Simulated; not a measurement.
# ReBr5: one candidate of a structure search, part 4 of 4

Where does this trial cell of ReBr5 go when cell and atoms are let free?

DFT PBE, scalar-relativistic, plane waves, PAW. Earlier steps stand in the parts before.

## (5) Changed: ecutwfc 400 eV

Contents of input.yaml:

```yaml
crystal:
  lattice:
    - [5.4950596374, 0.0, 0.0]
    - [-2.7475298187, 4.7588612413, 0.0]
    - [0.0, 0.0, 8.7533844882]
  atoms:
    - { symbol: Re, position: [0.0, 0.0, 0.0], spin: 4.52 }
    - { symbol: Br, position: [0.5, 0.0, 0.5] }
    - { symbol: Br, position: [0.5, 0.5, 0.5] }
    - { symbol: Br, position: [0.0, 0.5, 0.5] }
    - { symbol: Br, position: [0.3333333333, 0.6666666667, 0.0] }
    - { symbol: Br, position: [0.6666666667, 0.3333333333, 0.0] }
basis:
  ecutwfc: "400 eV"
kpoints:
  mp_grid: { grid: [12, 12, 4] }
hamiltonian:
  xc: pbe
scf:
  occupations: { method: gaussian, width: 0.1 }
output:
  forces: true
  eigenvalues: true
  stress: true
magnetization:
  spin_polarized: true
```

Launch:

```console
$ dft run input.yaml --threads 1 --pin off --max-ram 2560MiB --backend cpu --events-out ev --progress --plain --runs-dir out
```

Output:

```text
Warning: basis.ecutwfc = 400 eV is below the records' recommended 420 eV, and the density's cutoff is lower with it unless basis.ecutrho_ratio is high enough to keep the records' density cutoff: compare with a run at a higher cutoff
Warning: RAYON_NUM_THREADS=1 ignored (pool sized by the plan → 1); use --threads N
Engine: dft, aarch64-unknown-linux-gnu
Pseudopotentials: kind: paw
Pseudopotential: Re, paw, valence charge 15, recommended cutoff 420 eV (normal), Re.paw
Pseudopotential: Br, paw, valence charge 7, recommended cutoff 420 eV (normal), Br.paw
Functional definition: PBE
  parameter kappa = 0.804
  parameter beta = 0.06672455060314922
  exchange = pbe_x(kappa = kappa, mu = beta*pi^2/3)
  correlation = pbe_c(beta = beta)
Crystal: 6 atoms, lattice volume = 228.903 Å³
Basis set: ecut = 400 eV, 4127 PW (Γ), exchange–correlation on 72×72×120 points (8 copies of the dense FFT grid, shifted against one another)
Bands: 34, of which v1, the nominal top of the filled ones, is band 25 counted from 1 (24 counted from 0)
Symmetry: 24 space group operations
Space group: P6/mmm (ITA 191), of the structure as read, at distance tolerance 6.1e-5 Å
Magnetic group: BNS 191.233 (UNI 1463), of the structure as read, at distance tolerance 6.1e-5 Å
k-points: 57 of 576
Non-local potential: Re, projectors of the file, l = 0: 3, l = 1: 2, l = 2: 2, l = 3: 1
Non-local potential: Br, projectors of the file, l = 0: 2, l = 1: 2, l = 2: 2
PAW form: soft (Blöchl's): semilocal exchange-correlation on the pseudo side does not see the compensation charge
PAW one-centre angular grid: Re, 590 points (default); XC on 64 Gauss nodes
PAW one-centre angular grid: Br, 110 points (default); XC on 64 Gauss nodes
Starting moments: Σ|m| = 4.52 μB on 1 of 6 sites
Initial wavefunctions: pseudopotential atomic-orbital guess
Functional: x = pbe(κ = 0.804, μ = 0.2195149727645171), c = pbe(β = 0.06672455060314922)
SCF iter   1: F=—  HF=-24780.706328 eV  |F-HF|=—  |Δ(HF+E_count)|=         —  Δρ=3.00e-2 (↑2.73e-2 ↓3.00e-2)  dr2=3.61e1  dr2_m=9.13e-2  M=4.556 μB ∫|m|=4.567 μB  β_m=0.30  ethr=3.10e-3  ⟨swp⟩=7.6  Hψ=18332  notcnv=0
Mixer restart at iter 1: flushing history
preconditioner: auto → none  [metal: Δε(μ)=0.014 eV  Ē_g=8.235 eV  σ=0.100 eV  W_gap=0.08  n_scr=34 (ndim 8)  ℏωp=15.9 eV  f_vac=0.157  D(μ)=10.26/eV (n_scr^D=96)  sad-step TF]
SCF iter   2: F=—  HF=-24779.232161 eV  |F-HF|=—  |Δ(HF+E_count)|=    1.47e0  Δρ=1.66e-2 (↑1.60e-2 ↓1.66e-2)  dr2=1.32e1  dr2_m=3.64e-2  M=4.663 μB ∫|m|=4.671 μB  β_m=0.49  ethr=3.10e-3  ⟨swp⟩=2.6  Hψ=7536  notcnv=0  defer=311
SCF iter   3: F=—  HF=-24778.422578 eV  |F-HF|=—  |Δ(HF+E_count)|=   8.10e-1  Δρ=1.40e-2 (↑1.40e-2 ↓1.36e-2)  dr2=4.20e0  dr2_m=1.40e-1  M=4.260 μB ∫|m|=4.884 μB  β_m=0.38  ethr=3.10e-3  ⟨swp⟩=2.7  Hψ=7729  notcnv=0  defer=287
SCF iter   4: F=—  HF=-24778.206698 eV  |F-HF|=—  |Δ(HF+E_count)|=   2.16e-1  Δρ=9.22e-3 (↑3.54e-3 ↓9.22e-3)  dr2=5.39e-1  dr2_m=4.80e-2  M=4.772 μB ∫|m|=4.871 μB  β_m=0.38  ethr=3.10e-3  ⟨swp⟩=2.1  Hψ=4985  notcnv=0  defer=298
SCF iter   5: F=—  HF=-24778.289745 eV  |F-HF|=—  |Δ(HF+E_count)|=   8.30e-2  Δρ=4.66e-3 (↑2.31e-3 ↓4.66e-3)  dr2=1.75e-1  dr2_m=1.73e-2  M=4.759 μB ∫|m|=4.882 μB  β_m=0.49  ethr=1.08e-3  ⟨swp⟩=2.3  Hψ=5593  notcnv=0  defer=322
SCF iter   6: F=—  HF=-24778.304805 eV  |F-HF|=—  |Δ(HF+E_count)|=   1.51e-2  Δρ=1.96e-3 (↑1.59e-3 ↓1.96e-3)  dr2=7.14e-3  dr2_m=4.82e-3  M=4.872 μB ∫|m|=4.930 μB  β_m=0.62  ethr=3.49e-4  ⟨swp⟩=2.1  Hψ=5292  notcnv=0  defer=314
SCF iter   7: F=—  HF=-24778.317056 eV  |F-HF|=—  |Δ(HF+E_count)|=   1.23e-2  Δρ=8.93e-4 (↑7.09e-4 ↓8.93e-4)  dr2=2.96e-2  dr2_m=2.78e-4  M=4.923 μB ∫|m|=4.959 μB  β_m=0.62  ethr=1.43e-5  ⟨swp⟩=2.4  Hψ=8026  notcnv=0  defer=320
SCF iter   8: F=—  HF=-24778.314765 eV  |F-HF|=—  |Δ(HF+E_count)|=   2.29e-3  Δρ=3.46e-4 (↑3.46e-4 ↓3.09e-4)  dr2=8.67e-4  dr2_m=1.49e-4  M=4.863 μB ∫|m|=4.922 μB  β_m=0.64  ethr=1.43e-5  ⟨swp⟩=2.3  Hψ=5472  notcnv=0  defer=317
SCF iter   9: F=—  HF=-24778.314600 eV  |F-HF|=—  |Δ(HF+E_count)|=   1.65e-4  Δρ=1.46e-4 (↑9.20e-5 ↓1.46e-4)  dr2=2.18e-4  dr2_m=1.73e-5  M=4.872 μB ∫|m|=4.927 μB  β_m=0.81  ethr=1.73e-6  ⟨swp⟩=1.3  Hψ=4330  notcnv=0  defer=317
SCF iter  10: F=—  HF=-24778.314566 eV  |F-HF|=—  |Δ(HF+E_count)|=   3.40e-5  Δρ=2.64e-5 (↑2.64e-5 ↓1.41e-5)  dr2=1.80e-5  dr2_m=3.18e-7  M=4.870 μB ∫|m|=4.926 μB  β_m=0.82  ethr=4.35e-7  ⟨swp⟩=1.6  Hψ=4650  notcnv=0  defer=317
SCF iter  11: F=—  HF=-24778.314572 eV  |F-HF|=—  |Δ(HF+E_count)|=   5.35e-6  Δρ=2.58e-6 (↑2.58e-6 ↓2.28e-6)  dr2=8.95e-8  dr2_m=7.46e-9  M=4.869 μB ∫|m|=4.925 μB  β_m=0.87  ethr=3.59e-8  ⟨swp⟩=1.4  Hψ=3928  notcnv=0  defer=317
SCF iter  12: F=-24778.314572 eV  HF=-24778.314572 eV  |F-HF|=1.66e-8  |Δ(HF+E_count)|=   8.19e-9  Δρ=9.20e-7 (↑9.20e-7 ↓8.07e-7)  dr2=1.88e-8  dr2_m=5.17e-10  M=4.869 μB ∫|m|=4.925 μB  ethr=1.79e-10  ⟨swp⟩=10.7  Hψ=20782  notcnv=0
SCF 1 converged in 12 iterations: F = -24778.314572 eV  dr2 = 1.88e-8
SCF converged after 12 iterations
Magnetization: 4.8689 μB (27.4344 up, 22.5656 down)
Absolute magnetization: 4.9252 μB (∫|ρ↑−ρ↓|, with the PAW one-centre terms)
Spin contamination: 0.1072 ħ² per cell (⟨S²⟩ above its minimum at these occupations)
Per-site moments (μB) at R_I (Å): [(4.1158846671231615, 1.3086868413573491), (0.0021007047887002537, 1.1333560502138804), (0.002100704788700328, 1.1333560502138804), (0.0021007047887003335, 1.1333560502138804), (0.02694339492448454, 1.3086868413573491), (0.026943394924484516, 1.3086868413573491)]
Free energy (F): -24778.314572 eV
Harris-Foulkes:  -24778.314572 eV  (|F-HF|=1.66e-8)
Internal energy: -24778.301870 eV  (E = F + TS)
E sigma→0 (E₀):  -24778.308221 eV
Entropy (-TS):   -0.012701 eV (-2.117 meV/atom)
Fermi energy:    2.761164 eV
--- Per-component energies (eV) ---
  E_band       = -518.322521
  E_kinetic    = 1190.444112
  E_local      = -3451.156188  (includes V_loc(G=0)·N_el)
  E_nonlocal   = 409.427521
  E_hartree    = 1171.272216
  E_xc         = -1712.423549
  E_vxc        = -804.389944  (∫ρ·V_xc dr)
  E_paw        = -19896.402097  (= ΣΔE_a)
  E_vpaw       = -205.192010  (= ΣTr[D̂ρ^β])
  E_aug_tail   = -0.000101  (compensation charges beyond the density's cutoff)
  E_ewald      = -2489.463783
  E_smearing   = -0.012701  (= −TS)
  E_closure    = 0.000000  (closes the sum)
  Σ components = -24778.314572   (vs F -24778.314572, Δ=0.00e0)
--- Forces (eV/Å), atoms counted from 1 ---
  atom   1  Re     0.00000000    -0.00000000     0.00000000
  atom   2  Br    -0.00000000     0.00000000     0.00000000
  atom   3  Br    -0.00000000     0.00000000     0.00000000
  atom   4  Br     0.00000000     0.00000000     0.00000000
  atom   5  Br     0.00000000    -0.00000000     0.00000000
  atom   6  Br     0.00000000     0.00000000     0.00000000
  max |Σ_I F_I| component: 1.11e-16 eV/Å
--- Stress (GPa, compression-positive) ---
       -0.044867       0.000000       0.000000
        0.000000      -0.044867       0.000000
        0.000000       0.000000      -0.007659
  P = ⅓ Tr σ = -0.0325 GPa (-0.325 kbar)
--- Band table (eV; the first three rows and the last of 114) ---
  k-point 0 ↑: bands = ["-78.8120", "-41.1249", "-40.8622", "-40.8622", "-13.9869", "-12.4655", "-11.2264", "-11.2264", "-11.2195", "-4.5617", "-2.0035", "-2.0035", "-1.9543", "-1.9543", "-1.3839", "-0.1077", "0.1958", "0.3090", "0.3090", "0.7020", "0.7020", "1.2006", "1.2671", "1.2873", "1.2873", "2.0400", "2.0400", "3.6838", "4.6381", "4.6381", "6.8113", "7.0916", "8.3458", "9.0014"]
  k-point 1 ↑: bands = ["-78.8120", "-41.1249", "-40.8622", "-40.8622", "-13.9868", "-12.4658", "-11.2264", "-11.2264", "-11.2195", "-4.5620", "-2.0042", "-2.0042", "-1.9544", "-1.9544", "-1.3365", "-0.2097", "0.2215", "0.3100", "0.3100", "0.7011", "0.7011", "1.2042", "1.2820", "1.2898", "1.2898", "2.0414", "2.0414", "3.6838", "4.6382", "4.6382", "6.3258", "7.8673", "8.5529", "8.9417"]
  k-point 2 ↑: bands = ["-78.8120", "-41.1249", "-40.8622", "-40.8622", "-13.9866", "-12.4661", "-11.2264", "-11.2264", "-11.2195", "-4.5623", "-2.0050", "-2.0050", "-1.9545", "-1.9545", "-1.2823", "-0.3085", "0.2381", "0.3110", "0.3110", "0.7003", "0.7003", "1.2077", "1.2923", "1.2923", "1.2959", "2.0428", "2.0428", "3.6838", "4.6384", "4.6384", "6.1217", "8.2742", "8.8897", "8.8897"]
  k-point 56 ↓: bands = ["-76.9217", "-38.5073", "-38.4190", "-38.4190", "-12.8996", "-12.8996", "-11.8503", "-11.8503", "-11.3305", "-2.3451", "-1.6914", "-1.6914", "-1.0456", "-0.2827", "-0.2827", "-0.1071", "-0.1071", "0.3956", "0.3956", "1.1701", "1.6252", "1.6252", "2.0582", "2.5976", "3.4643", "3.4643", "3.5057", "3.7057", "3.7057", "4.6359", "6.9685", "9.6578", "9.6578", "9.7912"]
```

Run time: 1.8 min. Hardware: 1 thread of Arm Neoverse N1, shared host; peak memory 0.82 GiB.

| run | ending | energy change | pressure (GPa) | gap (eV) | abs. moment (μB) | force (eV/Å) | cycles | time |
| --- | --- | --- | --- | --- | --- | --- | --- | --- |
| step 4 | converged | 0 | 0.0 | 0.00 | 4.93 | 0.00 | - | 5.3 min |
| variant | converged | +0.2 meV/atom | 0.0 | 0.00 | 4.93 | 0.00 | 12 | 1.8 min |

Changing the cutoff hardly moves the energy: +0.2 meV/atom.

## (6) What came out

The summary covers parts 1 to 4. Changes of volume or cell count from the first structure of part 1.

| quantity | value |
| --- | --- |
| symmetry at the end (tolerance 0.05 Å) | space group P6/mmm (No. 191) |
| conventional cell | a = 5.495 Å, b = 5.495 Å, c = 8.753 Å, α = 90.00°, β = 90.00°, γ = 120.00° |
| volume | 38.15 Å³/atom |
| energy over the elements | +0.95 eV/atom |
| gap on the mesh | none (metal) |
| total moment | 4.87 μB/cell |

**Reading.** The space group P6/mmm (No. 191) is kept, and the volume per atom grows by 33.6 % from the first guess. The formation energy is positive, so the separate elements lie lower. No finished test with a distortion of lower symmetry is shown, so the end may be a saddle point. Spin-orbit coupling is left out for Re. Layers here are held mostly by dispersion, which this level lacks, so their spacing and the stiffness across them are unreliable there. Other magnetic orders were not searched.
